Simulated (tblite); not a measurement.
**CH3FO2Si (SMILES O=CO[SiH2]F): levels of theory compared**

Wanted: a comparison of 3 runs (GFN2-xTB, GFN1-xTB, IPEA1-xTB) of CH3FO2Si. The job is set up through a Python script.

The calculation is run with tblite 0.8.0.

35 further runs of the same task are left out: 35 set aside as unsound or not needed.

### 1 Starting point

CH3FO2Si has 8 atoms, charge 0, and is taken as a singlet. As SMILES, `O=CO[SiH2]F`. One bond was lengthened or shortened from a relaxed shape.

Bond lengths: O1–C2 1.192 Å, C2–O3 1.313 Å, O3–Si4 1.903 Å, Si4–F5 1.596 Å, C2–H6 1.104 Å, Si4–H7 1.447 Å, Si4–H8 1.447 Å. Angles: O1–C2–O3 125.4°, C2–O3–Si4 126.9°, O3–Si4–F5 98.7°, O1–C2–H6 124.0°, O3–C2–H6 110.6°, O3–Si4–H7 110.9°, O3–Si4–H8 110.3°, F5–Si4–H7 107.9°, F5–Si4–H8 108.0°, H7–Si4–H8 119.0°.

### 2 Energy and forces at GFN2-xTB (run 1)

The input, run.py:

```python
# GFN2-xTB energy and gradient
import json
import numpy as np
from tblite.interface import Calculator
from tblite.interface import symbols_to_numbers

geometry = """
O      0.302098     1.701012     1.313728
C     -0.733992     1.152852     1.095698
O     -0.898002     0.125582     0.294168
Si     0.446890    -0.760310    -0.719670
F     -0.454250    -1.909250    -1.364670
H     -1.695882     1.448382     1.549088
H      1.416480    -1.391830     0.149380
H      0.915080     0.095690    -1.788850
"""
lines = [l.split() for l in geometry.strip().splitlines()]
symbols = [l[0] for l in lines]
numbers = np.array(symbols_to_numbers(symbols))
positions = np.array([l[1:4] for l in lines], float) / 0.52917721

calc = Calculator("GFN2-xTB", numbers, positions, charge=0, uhf=0)
calc.set("accuracy", 0.1)
sp = calc.singlepoint()

print(f"Energy: {sp.get('energy') * 2625.4996:.8f} kJ/mol")
eps = np.atleast_2d(sp.get("orbital-energies")) * 27.211386
occ = np.atleast_2d(sp.get("orbital-occupations"))
filled = occ.sum(axis=0) if eps.shape[0] == 1 else occ[0]
homo = np.nonzero(filled > 0.5)[0].max()
print(f"HOMO {eps[0, homo]:.4f} eV")
if homo + 1 < eps.shape[1]:
    print(f"LUMO {eps[0, homo + 1]:.4f} eV, gap {eps[0, homo + 1] - eps[0, homo]:.4f} eV")
mu = sp.get("dipole") * 2.541746
print(f"Dipole moment: {np.linalg.norm(mu):.4f} D, components " + " ".join(f"{c:.4f}" for c in mu))
q = sp.get("charges")
g = sp.get("gradient")
print("atom     charge      dE/dx        dE/dy        dE/dz   (Eh/bohr)")
for i, s in enumerate(symbols):
    print(f"{s:<2}{i + 1:<3} {q[i]:9.4f} {g[i, 0]:12.7f} {g[i, 1]:12.7f} {g[i, 2]:12.7f}")
print(f"gradient norm {np.linalg.norm(g):.6f} Eh/bohr")
out = {k: np.asarray(sp.get(k)).tolist() for k in ("energy", "gradient", "charges", "dipole", "orbital-energies", "orbital-occupations")}
out.update(symbols=symbols, positions=(positions * 0.529177210903).tolist())
json.dump(out, open("results.json", "w"))
```

On the command line:

```bash
$ python run.py
```

Standard output:

```text
------------------------------------------------------------
  cycle        total energy    energy error   density error
------------------------------------------------------------
      1     -17.96566602602  -1.8073700E+01   3.9349025E-01
      2     -18.35465215439  -3.8898613E-01   1.5153059E-01
      3     -18.36289102738  -8.2388730E-03   7.9097185E-02
      4     -18.36474543889  -1.8544115E-03   2.3898572E-02
      5     -18.36529722031  -5.5178141E-04   1.2661708E-02
      6     -18.36552423003  -2.2700972E-04   4.4829521E-03
      7     -18.36554811512  -2.3885090E-05   3.5898263E-03
      8     -18.36559305422  -4.4939096E-05   7.1583645E-04
      9     -18.36559301088   4.3332491E-08   2.2491451E-04
     10     -18.36559303549  -2.4602876E-08   1.4492576E-04
     11     -18.36559313392  -9.8437628E-08   1.6878398E-05
     12     -18.36559313456  -6.3160144E-10   3.9136165E-06
     13     -18.36559313456  -3.6770587E-12   1.5967403E-06
------------------------------------------------------------

 total:                                   0.009 sec
Energy: -48218.85742855 kJ/mol
HOMO -11.7286 eV
LUMO -6.7991 eV, gap 4.9295 eV
Dipole moment: 1.7174 D, components 0.7880 -1.0389 -1.1177
atom     charge      dE/dx        dE/dy        dE/dz   (Eh/bohr)
O 1     -0.3863   -0.0046573   -0.0040803   -0.0023007
C 2      0.3462   -0.0023049    0.0134605    0.0115701
O 3     -0.3717   -0.0303234    0.0187177    0.0216422
Si4      0.6215    0.0311382   -0.0220890   -0.0247908
F 5     -0.2275   -0.0004593   -0.0038377   -0.0027283
H 6      0.0278    0.0006158    0.0005498    0.0003137
H 7     -0.0047    0.0029589   -0.0012959   -0.0019733
H 8     -0.0053    0.0030321   -0.0014252   -0.0017329
gradient norm 0.065008 Eh/bohr
```

Wall time 0.36 s (1 thread of Intel Xeon at 2.50GHz (Skylake/Cascade Lake), shared host).

### 3 Energy and gradient at GFN1-xTB (run 2)

The input, calc.py:

```python
import json
import numpy as np
from tblite.interface import Calculator
from tblite.interface import symbols_to_numbers

geometry = """
O      0.302098     1.701012     1.313728
C     -0.733992     1.152852     1.095698
O     -0.898002     0.125582     0.294168
Si     0.446890    -0.760310    -0.719670
F     -0.454250    -1.909250    -1.364670
H     -1.695882     1.448382     1.549088
H      1.416480    -1.391830     0.149380
H      0.915080     0.095690    -1.788850
"""
lines = [l.split() for l in geometry.strip().splitlines()]
symbols = [l[0] for l in lines]
numbers = np.array(symbols_to_numbers(symbols))
positions = np.array([l[1:4] for l in lines], float) / 0.5291772

xtb = Calculator("GFN1-xTB", numbers, positions, charge=0, uhf=0)
xtb.set("verbosity", 0)
xtb.set("accuracy", 0.1)
sp = xtb.singlepoint()

print(f"Energy: {sp.get('energy') * 2625.4996:.8f} kJ/mol")
eps = np.atleast_2d(sp.get("orbital-energies")) * 27.211386
occ = np.atleast_2d(sp.get("orbital-occupations"))
filled = occ.sum(axis=0) if eps.shape[0] == 1 else occ[0]
homo = np.nonzero(filled > 0.5)[0].max()
print("  MO   occupation   energy/eV")
for i in range(max(0, homo - 4), min(eps.shape[1], homo + 5)):
    print(f"{i + 1:4d} {filled[i]:10.4f} {eps[0, i]:12.4f}")
mu = sp.get("dipole") * 2.541746
print(f"|mu|: {np.linalg.norm(mu):.4f} D, components " + " ".join(f"{c:.4f}" for c in mu))
q = sp.get("charges")
g = sp.get("gradient")
print("atom     charge      dE/dx        dE/dy        dE/dz   (Eh/bohr)")
for i, s in enumerate(symbols):
    print(f"{s:<2}{i + 1:<3} {q[i]:9.4f} {g[i, 0]:12.7f} {g[i, 1]:12.7f} {g[i, 2]:12.7f}")
print(f"gradient norm {np.linalg.norm(g):.6f} Eh/bohr")
out = {k: np.asarray(sp.get(k)).tolist() for k in ("energy", "gradient", "charges", "dipole", "orbital-energies", "orbital-occupations")}
out.update(symbols=symbols, positions=(positions * 0.529177210903).tolist())
json.dump(out, open("results.json", "w"))
```

On the command line:

```bash
$ python calc.py
```

Standard output:

```text
Energy: -53223.28586835 kJ/mol
  MO   occupation   energy/eV
  11     2.0000     -14.8707
  12     2.0000     -14.3624
  13     2.0000     -13.9661
  14     2.0000     -13.1192
  15     2.0000     -12.7019
  16     0.0000      -7.1046
  17     0.0000      -5.7343
  18     0.0000      -5.3377
  19     0.0000      -3.1889
|mu|: 1.5123 D, components -0.1391 -1.1435 -0.9799
atom     charge      dE/dx        dE/dy        dE/dz   (Eh/bohr)
O 1     -0.5161   -0.0110283   -0.0042874   -0.0010637
C 2      0.5930    0.0103037    0.0023576   -0.0001869
O 3     -0.4246   -0.0464659    0.0297764    0.0342650
Si4      0.5554    0.0429040   -0.0126712   -0.0203180
F 5     -0.2095   -0.0089976   -0.0094266   -0.0047476
H 6      0.0238    0.0035340   -0.0029728   -0.0032114
H 7     -0.0106    0.0056460   -0.0037101    0.0005531
H 8     -0.0114    0.0041041    0.0009340   -0.0052904
gradient norm 0.084867 Eh/bohr
```

Wall time 0.52 s (1 thread of Intel Xeon at 2.50GHz (Skylake/Cascade Lake), shared host).

### 4 Energy and forces at IPEA1-xTB (run 3)

The input, xtb_job.py:

```python
"""IPEA1-xTB energy and gradient"""
import json
import numpy as np
from tblite.interface import Calculator

symbols = ["O", "C", "O", "Si", "F", "H", "H", "H"]
numbers = np.array([8, 6, 8, 14, 9, 1, 1, 1])
positions = np.array([
    [0.302098, 1.701012, 1.313728],
    [-0.733992, 1.152852, 1.095698],
    [-0.898002, 0.125582, 0.294168],
    [0.446890, -0.760310, -0.719670],
    [-0.454250, -1.909250, -1.364670],
    [-1.695882, 1.448382, 1.549088],
    [1.416480, -1.391830, 0.149380],
    [0.915080, 0.095690, -1.788850],
]) / 0.529177210903

calc = Calculator("IPEA1-xTB", numbers, positions, charge=0, uhf=0)
calc.set("accuracy", 0.1)
calc.add("spin-polarization", 1.0)
sp = calc.singlepoint()

print(f"E(total): {sp.get('energy') * 627.5095:.8f} kcal/mol")
eps = np.atleast_2d(sp.get("orbital-energies")) * 27.211386
occ = np.atleast_2d(sp.get("orbital-occupations"))
filled = occ.sum(axis=0) if eps.shape[0] == 1 else occ[0]
homo = np.nonzero(filled > 0.5)[0].max()
print("  MO   occupation   energy/eV")
for i in range(max(0, homo - 4), min(eps.shape[1], homo + 5)):
    print(f"{i + 1:4d} {filled[i]:10.4f} {eps[0, i]:12.4f}")
mu = sp.get("dipole") * 2.541746
print(f"|mu|: {np.linalg.norm(mu):.4f} D, components " + " ".join(f"{c:.4f}" for c in mu))
q = sp.get("charges")
g = sp.get("gradient")
print("atom     charge      dE/dx        dE/dy        dE/dz   (Eh/bohr)")
for i, s in enumerate(symbols):
    print(f"{s:<2}{i + 1:<3} {q[i]:9.4f} {g[i, 0]:12.7f} {g[i, 1]:12.7f} {g[i, 2]:12.7f}")
print(f"gradient norm {np.linalg.norm(g):.6f} Eh/bohr")
out = {k: np.asarray(sp.get(k)).tolist() for k in ("energy", "gradient", "charges", "dipole", "orbital-energies", "orbital-occupations")}
out.update(symbols=symbols, positions=(positions * 0.529177210903).tolist())
json.dump(out, open("results.json", "w"))
```

On the command line:

```bash
$ python xtb_job.py
```

Standard output:

```text
------------------------------------------------------------
  cycle        total energy    energy error   density error
------------------------------------------------------------
      1     -20.50289838163  -2.0636768E+01   3.7163025E-01
      2     -20.74753274020  -2.4463436E-01   2.5635250E-01
      3     -20.91407049993  -1.6653776E-01   1.5474278E-01
      4     -20.99374939351  -7.9678894E-02   3.2986336E-02
      5     -21.00412489244  -1.0375499E-02   1.0631089E-02
      6     -21.00516791033  -1.0430179E-03   2.2094823E-03
      7     -21.00517286297  -4.9526322E-06   7.1124418E-04
      8     -21.00517451115  -1.6481802E-06   2.1747987E-04
      9     -21.00517480043  -2.8928160E-07   3.3006916E-05
     10     -21.00517480272  -2.2972770E-09   9.8662652E-06
     11     -21.00517480287  -1.4555468E-10   8.3529996E-06
     12     -21.00517480352  -6.5100281E-10   5.9015876E-07
------------------------------------------------------------

 total:                                   0.027 sec
E(total): -13180.94673837 kcal/mol
  MO   occupation   energy/eV
  11     1.0000     -15.3068
  12     1.0000     -14.0988
  13     1.0000     -13.6288
  14     1.0000     -13.2451
  15     1.0000     -12.4865
  16     0.0000      -6.8311
  17     0.0000      -6.1445
  18     0.0000      -5.6541
  19     0.0000      -5.0571
|mu|: 0.7667 D, components -0.1685 -0.5576 -0.4985
atom     charge      dE/dx        dE/dy        dE/dz   (Eh/bohr)
O 1     -0.2981   -0.0106136   -0.0058671   -0.0024467
C 2      0.2387    0.0115029    0.0106448    0.0063763
O 3     -0.2426   -0.0666775    0.0349188    0.0426723
Si4      0.3854    0.0581386   -0.0241699   -0.0328020
F 5     -0.1535   -0.0102206   -0.0135275   -0.0075395
H 6      0.0972    0.0023808   -0.0012249   -0.0015480
H 7     -0.0136    0.0103513   -0.0081629    0.0076911
H 8     -0.0136    0.0051381    0.0073886   -0.0124035
gradient norm 0.117420 Eh/bohr
```

Wall time 0.5 s (1 thread of Intel Xeon at 2.50GHz (Skylake/Cascade Lake), shared host).

### 5 Overview of the runs

| run | level | spin polarization | energy (Eh) | dipole moment (D) | HOMO energy (eV) | LUMO energy (eV) | wall time |
| --- | --- | --- | --- | --- | --- | --- | --- |
| 1 | GFN2-xTB | – | -18.365593 | 1.72 | -11.73 | -6.80 | 0.36 s |
| 2 | GFN1-xTB | – | -20.271679 | 1.51 | -12.70 | -7.10 | 0.52 s |
| 3 | IPEA1-xTB | 1 | -21.005175 | 0.77 | -12.49 | -6.83 | 0.5 s |

### 6 Outcome

| quantity | value |
| --- | --- |
| run 3: total energy | -21.00517 Eh |
| run 3: dipole moment | 0.77 D |
| run 3: HOMO energy | -12.49 eV |
| run 3: LUMO energy | -6.83 eV |
| run 3: HOMO–LUMO gap | 5.66 eV |
| run 3: largest force on an atom | 4.449 eV/Å |

**Reading.** The dipole moment (its size) runs from 0.77 D (IPEA1-xTB) to 1.72 D (GFN2-xTB). The HOMO–LUMO gap runs from 4.93 eV (GFN2-xTB) to 5.66 eV (IPEA1-xTB). Force-field and semi-empirical energies have zeros of their own, so their totals don't compare. All runs together took 1.4 s, the longest 0.52 s.
